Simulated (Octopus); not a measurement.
# A workflow on InClF2 (SMILES [F][In]([F])[Cl]), part 3 of 4

Octopus 16.4. The steps go on from the part before.

## Step 4: Energy and forces at PBE (scalar, in the pseudopotentials, hgh_lda potentials, box margin 4 angstrom, extra states 0, grid spacing 0.106 angstrom, mix field default) (run 7)

Command:

```bash
$ OMP_NUM_THREADS=1 octopus > gs.log
```

What it wrote:

```text
Version                : 16.4
************************** Calculation Mode **************************
Input: [CalculationMode = gs]
Input: [SpinComponents = unpolarized]
******************************* Space ********************************
Octopus will run in 3 dimension(s).
Octopus will treat the system as periodic in 0 dimension(s).
Input: [AllElectronType = no]
Input: [PseudopotentialSet = hgh_lda]
Reading Coordinates from Coordinates block
****************************** Species *******************************
  Species 'F'
    type             : pseudopotential
    file format      : HGH
    valence charge   : 7.0
    atomic number    :   9
    form on file     : kleinman-bylander
    lmax             : 1
    llocal           : -1
    projectors per l : 3
    total projectors : 6
    application form : kleinman-bylander
    orbitals         :  4
    bound orbitals   :  4
  Species 'In'
    type             : pseudopotential
    file format      : HGH
    valence charge   : 3.0
    atomic number    :  49
    form on file     : kleinman-bylander
    lmax             : 2
    llocal           : -1
    projectors per l : 3
    total projectors : 9
    application form : kleinman-bylander
    orbitals         :  4
    bound orbitals   :  4
  Species 'Cl'
    type             : pseudopotential
    file format      : HGH
    valence charge   : 7.0
    atomic number    :  17
    form on file     : kleinman-bylander
    lmax             : 1
    llocal           : -1
    projectors per l : 3
    total projectors : 6
    application form : kleinman-bylander
    orbitals         :  4
    bound orbitals   :  4
***************************** Symmetries *****************************
Symmetry elements :
Symmetry group    : C1
Input: [CurvMethod = curv_affine]
Input: [DerivativesStencil = stencil_star]
Input: [SmearingFunction = semiconducting]
Input: [SymmetrizeDensity = no]
******************************* States *******************************
Total electronic charge  =       24.000
Number of states         =       12
States block-size        =        4
************************** Parallelization ***************************
Info: Octopus will run in *serial*
******************************** Grid ********************************
Simulation Box:
  Type = minimum
  Radius  [A] =   4.000
Main mesh:
  Spacing [A] = ( 0.106, 0.106, 0.106)    volume/point [A^3] =      0.00119
  # inner mesh =     470032
  # total mesh =     582932
  Grid Cutoff [eV] =  3346.654738    Grid Cutoff [Ry] =   245.974608
Input: [StatesPack = yes]
** Warning:
**   The XCFunctional that you selected does not match the one used
**   to generate the pseudopotentials.
Input: [StatesOrthogonalization = cholesky_serial]
**************************** Theory Level ****************************
Input: [TheoryLevel = kohn_sham]
Exchange-correlation:
  Exchange
    Perdew, Burke & Ernzerhof (GGA)
  Correlation
    Perdew, Burke & Ernzerhof (GGA)
****************************** Hartree *******************************
Input: [DressedOrbitals = no]
The chosen Poisson solver is 'interpolating scaling functions'
Input: [FilterPotentials = filter_TS]
Info: Pseudopotential for F
  Radii for localized parts:
    local part     =  0.5 A
    non-local part =  0.6 A
    orbitals       =  3.5 A
Info: Pseudopotential for In
  Radii for localized parts:
    local part     =  1.3 A
    non-local part =  3.0 A
    orbitals       =  6.9 A
Info: Pseudopotential for Cl
  Radii for localized parts:
    local part     =  0.9 A
    non-local part =  1.1 A
    orbitals       =  4.2 A
Input: [RelativisticCorrection = non_relativistic]
Input: [DFTULevel = dft_u_none]
Input: [MagneticConstrain = 0]
****************** Approximate memory requirements *******************
Mesh
  global  :       4.4 MiB
  local   :      17.8 MiB
  total   :      22.2 MiB
States
  real    :      53.4 MiB (par_kpoints + par_states + par_domains)
  complex :     106.7 MiB (par_kpoints + par_states + par_domains)
Info: Generating external potential
      done.
Input: [InteractionTiming = timing_exact]
Info: Octopus initialization completed.
Info: Starting calculation mode.
Info: Allocating ground state wave-functions
      Block       1 contains       4 states:       1 -       4
      Block       2 contains       4 states:       5 -       8
      Block       3 contains       4 states:       9 -      12
Info: Ground-state allocation done.
Info: Could not find 'restart/gs' directory for restart.
Info: No restart information will be read.
** Warning:
**   Unable to read wavefunctions.
**   Starting from scratch!
**************************** Eigensolver *****************************
Input: [Eigensolver = cg]
Input: [Preconditioner = pre_filter]
Input: [PreconditionerFilterFactor = 0.5000]
Input: [SubspaceDiagonalization = standard]
Input: [MixField = potential] (what to mix during SCF cycles)
Input: [MixingScheme = broyden]
Info: Mixing uses    4 steps and restarts after   20 steps.
Input: [LCAOStart = lcao_states]
Input: [LCAOScaleFactor = 1.000]
Input: [LCAOMaximumOrbitalRadius = 10.58 A]
Info: Double-precision storage for     4 extra orbitals will be allocated.
Info: Unnormalized total charge =     23.992588
Info: Renormalized total charge =     24.000000
Info: Setting up Hamiltonian.
Info: Performing initial LCAO calculation with     16 orbitals.
Info: Getting Hamiltonian matrix elements.
Eigenvalues [eV]
 #st  Spin   Eigenvalue      Occupation
   1   --   -31.620545       2.000000
   2   --   -31.503391       2.000000
   3   --   -21.888197       2.000000
   4   --   -14.300014       2.000000
   5   --   -13.585462       2.000000
   6   --   -13.003198       2.000000
   7   --   -12.988266       2.000000
   8   --   -12.859196       2.000000
   9   --   -12.804240       2.000000
  10   --   -10.831557       2.000000
  11   --    -9.486646       2.000000
  12   --    -9.468222       2.000000
Info: Ground-state restart information will be written to 'restart/gs'.
Info: SCF using real wavefunctions.
Info: Starting SCF iteration.
*********************** SCF CYCLE ITER #    1 ************************
 etot  = -1.94896307E+03 abs_ev   =  1.85E+00 rel_ev   =  4.73E-03
 ediff =        7.16E+01 abs_dens =  3.49E+00 rel_dens =  1.45E-01
Converged eigenvectors: 0
#  State  Eigenvalue [eV]  Occupation    Error
      1      -31.662746    2.000000   ( 3.4E-02)
      2      -31.537593    2.000000   ( 3.5E-02)
      3      -21.939334    2.000000   ( 2.3E-02)
      4      -14.468841    2.000000   ( 5.7E-02)
      5      -13.700171    2.000000   ( 5.2E-02)
      6      -13.066448    2.000000   ( 3.6E-02)
      7      -13.048624    2.000000   ( 4.3E-02)
      8      -12.899884    2.000000   ( 3.8E-02)
      9      -12.842543    2.000000   ( 3.1E-02)
     10      -11.025060    2.000000   ( 4.8E-02)
     11       -9.549722    2.000000   ( 3.8E-02)
     12       -9.520692    2.000000   ( 3.3E-02)
                                                                     ^
*********************** SCF CYCLE ITER #    2 ************************
 etot  = -1.83399190E+03 abs_ev   =  4.73E+01 rel_ev   =  1.38E-01
 ediff =        4.23E+00 abs_dens =  1.58E+00 rel_dens =  6.58E-02
Converged eigenvectors: 0
#  State  Eigenvalue [eV]  Occupation    Error
      1      -28.767241    2.000000   ( 2.8E-02)
      2      -28.593780    2.000000   ( 2.1E-02)
      3      -21.520153    2.000000   ( 7.2E-03)
      4      -12.538120    2.000000   ( 4.7E-02)
      5      -11.026212    2.000000   ( 3.5E-02)
      6      -10.801125    2.000000   ( 3.1E-02)
      7      -10.297059    2.000000   ( 3.9E-02)
      8      -10.002087    2.000000   ( 3.1E-02)
      9       -9.969914    2.000000   ( 3.3E-02)
     10       -9.874419    2.000000   ( 3.1E-02)
     11       -9.155961    2.000000   ( 1.0E-02)
     12       -9.071793    2.000000   ( 1.0E-02)
                                                                     ^
[eigenvalue tables of the cycles between left out]
*********************** SCF CYCLE ITER #    3 ************************
 etot  = -1.77671545E+03 abs_ev   =  1.73E+01 rel_ev   =  5.29E-02
 ediff =        2.10E+00 abs_dens =  8.57E-01 rel_dens =  3.57E-02
*********************** SCF CYCLE ITER #    4 ************************
 etot  = -1.80662672E+03 abs_ev   =  9.58E+00 rel_ev   =  2.85E-02
 ediff =        1.10E+00 abs_dens =  4.40E-01 rel_dens =  1.83E-02
*********************** SCF CYCLE ITER #    5 ************************
 etot  = -1.80168619E+03 abs_ev   =  4.02E+00 rel_ev   =  1.21E-02
 ediff =        1.82E-01 abs_dens =  5.77E-02 rel_dens =  2.40E-03
*********************** SCF CYCLE ITER #    6 ************************
 etot  = -1.78713263E+03 abs_ev   =  4.90E+00 rel_ev   =  1.50E-02
 ediff =        5.35E-01 abs_dens =  1.97E-01 rel_dens =  8.21E-03
*********************** SCF CYCLE ITER #    7 ************************
 etot  = -1.78818175E+03 abs_ev   =  8.14E-01 rel_ev   =  2.49E-03
 ediff =        3.86E-02 abs_dens =  2.27E-02 rel_dens =  9.47E-04
*********************** SCF CYCLE ITER #    8 ************************
 etot  = -1.79148511E+03 abs_ev   =  1.11E+00 rel_ev   =  3.37E-03
 ediff =        1.21E-01 abs_dens =  4.66E-02 rel_dens =  1.94E-03
*********************** SCF CYCLE ITER #    9 ************************
 etot  = -1.79248833E+03 abs_ev   =  2.52E-01 rel_ev   =  7.68E-04
 ediff =        3.69E-02 abs_dens =  1.97E-02 rel_dens =  8.20E-04
*********************** SCF CYCLE ITER #   10 ************************
 etot  = -1.79247847E+03 abs_ev   =  2.83E-02 rel_ev   =  8.60E-05
 ediff =        3.63E-04 abs_dens =  3.10E-03 rel_dens =  1.29E-04
*********************** SCF CYCLE ITER #   11 ************************
 etot  = -1.79169751E+03 abs_ev   =  2.41E-01 rel_ev   =  7.34E-04
 ediff =        2.87E-02 abs_dens =  1.38E-02 rel_dens =  5.75E-04
*********************** SCF CYCLE ITER #   12 ************************
 etot  = -1.79196265E+03 abs_ev   =  1.03E-01 rel_ev   =  3.13E-04
 ediff =        9.74E-03 abs_dens =  4.48E-03 rel_dens =  1.87E-04
*********************** SCF CYCLE ITER #   13 ************************
 etot  = -1.79197538E+03 abs_ev   =  9.52E-03 rel_ev   =  2.90E-05
 ediff =        4.68E-04 abs_dens =  4.97E-04 rel_dens =  2.07E-05
*********************** SCF CYCLE ITER #   14 ************************
 etot  = -1.79198924E+03 abs_ev   =  6.54E-03 rel_ev   =  1.99E-05
 ediff =        5.09E-04 abs_dens =  2.11E-04 rel_dens =  8.79E-06
*********************** SCF CYCLE ITER #   15 ************************
 etot  = -1.79198829E+03 abs_ev   =  1.95E-04 rel_ev   =  5.94E-07
 ediff =        3.51E-05 abs_dens =  6.76E-05 rel_dens =  2.82E-06
*********************** SCF CYCLE ITER #   16 ************************
 etot  = -1.79198697E+03 abs_ev   =  3.55E-04 rel_ev   =  1.08E-06
 ediff =        4.85E-05 abs_dens =  5.90E-05 rel_dens =  2.46E-06
*********************** SCF CYCLE ITER #   17 ************************
 etot  = -1.79198651E+03 abs_ev   =  5.55E-05 rel_ev   =  1.69E-07
 ediff =        1.67E-05 abs_dens =  1.60E-05 rel_dens =  6.68E-07
Converged eigenvectors: 0
#  State  Eigenvalue [eV]  Occupation    Error
      1      -27.977792    2.000000   ( 7.2E-06)
      2      -27.791998    2.000000   ( 1.1E-06)
      3      -21.046079    2.000000   ( 3.6E-06)
      4      -12.185801    2.000000   ( 3.8E-06)
      5      -10.418059    2.000000   ( 2.8E-06)
      6      -10.362524    2.000000   ( 2.5E-06)
      7       -9.607933    2.000000   ( 2.5E-06)
      8       -9.255235    2.000000   ( 1.1E-06)
      9       -9.218792    2.000000   ( 9.7E-07)
     10       -9.103251    2.000000   ( 1.4E-06)
     11       -8.747043    2.000000   ( 4.6E-07)
     12       -8.615688    2.000000   ( 6.0E-07)
                                                                     ^
*********************** SCF CYCLE ITER #   18 ************************
 etot  = -1.79198713E+03 abs_ev   =  2.58E-04 rel_ev   =  7.85E-07
 ediff =        2.27E-05 abs_dens =  1.64E-05 rel_dens =  6.84E-07
Converged eigenvectors: 0
#  State  Eigenvalue [eV]  Occupation    Error
      1      -27.977793    2.000000   ( 4.3E-06)
      2      -27.792003    2.000000   ( 7.6E-07)
      3      -21.046112    2.000000   ( 2.8E-06)
      4      -12.185804    2.000000   ( 7.0E-07)
      5      -10.418064    2.000000   ( 1.1E-06)
      6      -10.362534    2.000000   ( 9.1E-07)
      7       -9.607937    2.000000   ( 1.5E-06)
      8       -9.255239    2.000000   ( 6.7E-07)
      9       -9.218790    2.000000   ( 8.7E-07)
     10       -9.103262    2.000000   ( 7.4E-07)
     11       -8.747070    2.000000   ( 5.0E-07)
     12       -8.615716    2.000000   ( 5.0E-07)
                                                                     ^
Info: SCF converged in   18 iterations
** Warning:
**   Some of the states are not fully converged!
Info: Number of matrix-vector products:       4045
Octopus emitted 3 warnings.
```

It took 2.1 min on 1 thread of Arm Neoverse V1, shared host; peak memory 0.47 GiB.

(Part 3 of 4 ends here.)
